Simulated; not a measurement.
C₂H₇ClSi₂, SMILES Cl[SiH2][SiH]1CC1, a rigid torsion scan

Computed with the program's Python interface.

`torsion_c2h7clsi2.py`
```python
import dft
from ase import Atoms

BASIS_SET = 'def2-SVP'
XC = 'r2SCAN'
DISPERSION = 'd4'
FMAX = 0.02

atoms = Atoms(['Cl', 'Si', 'Si', 'C', 'C', 'H', 'H', 'H', 'H', 'H', 'H', 'H'], positions=[
    (-2.4866, 1.1867, 0.8171),
    (-0.5746, 1.3837, 1.3695),
    (0.686, -0.1673, 0.3637),
    (0.5336, -0.3653, -1.4585),
    (-0.0609, -1.506, -0.6409),
    (-0.5483, 1.2665, 2.8505),
    (-0.1111, 2.7689, 1.0256),
    (2.1848, -0.3545, 0.73),
    (-0.2498, 0.3131, -1.8737),
    (1.3651, -0.5366, -2.0059),
    (-1.1476, -1.6087, -0.5103),
    (0.4863, -2.4357, -0.633),
])

first = (
    dft.Crystal.molecule_from_ase(atoms).calculation()
    .basis(gaussian=BASIS_SET)
    .functional(XC, dispersion=DISPERSION)
    .relax(force_tolerance=FMAX, max_steps=80)
)
atoms.positions = first.run().report['positions_ang']

start = atoms.get_dihedral(3, 2, 1, 0)
energies = {}
for turn in range(0, 360, 30):
    turned = atoms.copy()
    turned.set_dihedral(3, 2, 1, 0, start + turn, indices=[0, 1, 5, 6])
    model = (
        dft.Crystal.molecule_from_ase(turned).calculation()
        .basis(gaussian=BASIS_SET)
        .functional(XC, dispersion=DISPERSION)
    )
    energies[round((start + turn) % 360)] = model.run().report['free_energy_ev']
floor = min(energies.values())
print('dihedral C3-Si2-Si1-Cl0 (deg)   E - E(min) (kcal/mol)')
for angle, e in sorted(energies.items()):
    print(f'{angle:8d} {23.060548 * (e - floor):14.3f}  ' + '#' * int(30 * (e - floor) / max(max(energies.values()) - floor, 1e-9)))
```

```console
$ python torsion_c2h7clsi2.py
dihedral C3-Si2-Si1-Cl0 (deg)   E - E(min) (kcal/mol)
      28          0.000
      58          1.063  ###########
      88          2.192  #######################
     118          2.322  ########################
     148          2.026  #####################
     178          2.402  #########################
     208          2.814  ##############################
     238          2.350  #########################
     268          1.986  #####################
     298          2.281  ########################
     328          2.130  ######################
     358          0.991  ##########
```

The scan is rigid and the energies are electronic, in a modest basis. With rigid groups the curve can differ much from the relaxed path, the start wasn't checked as a minimum of this torsion, and equivalent turns needn't return to the same energy. Hardware and time: 4 min on 1 thread of Arm Neoverse V1 (shared host), peak memory 0.22 GiB.
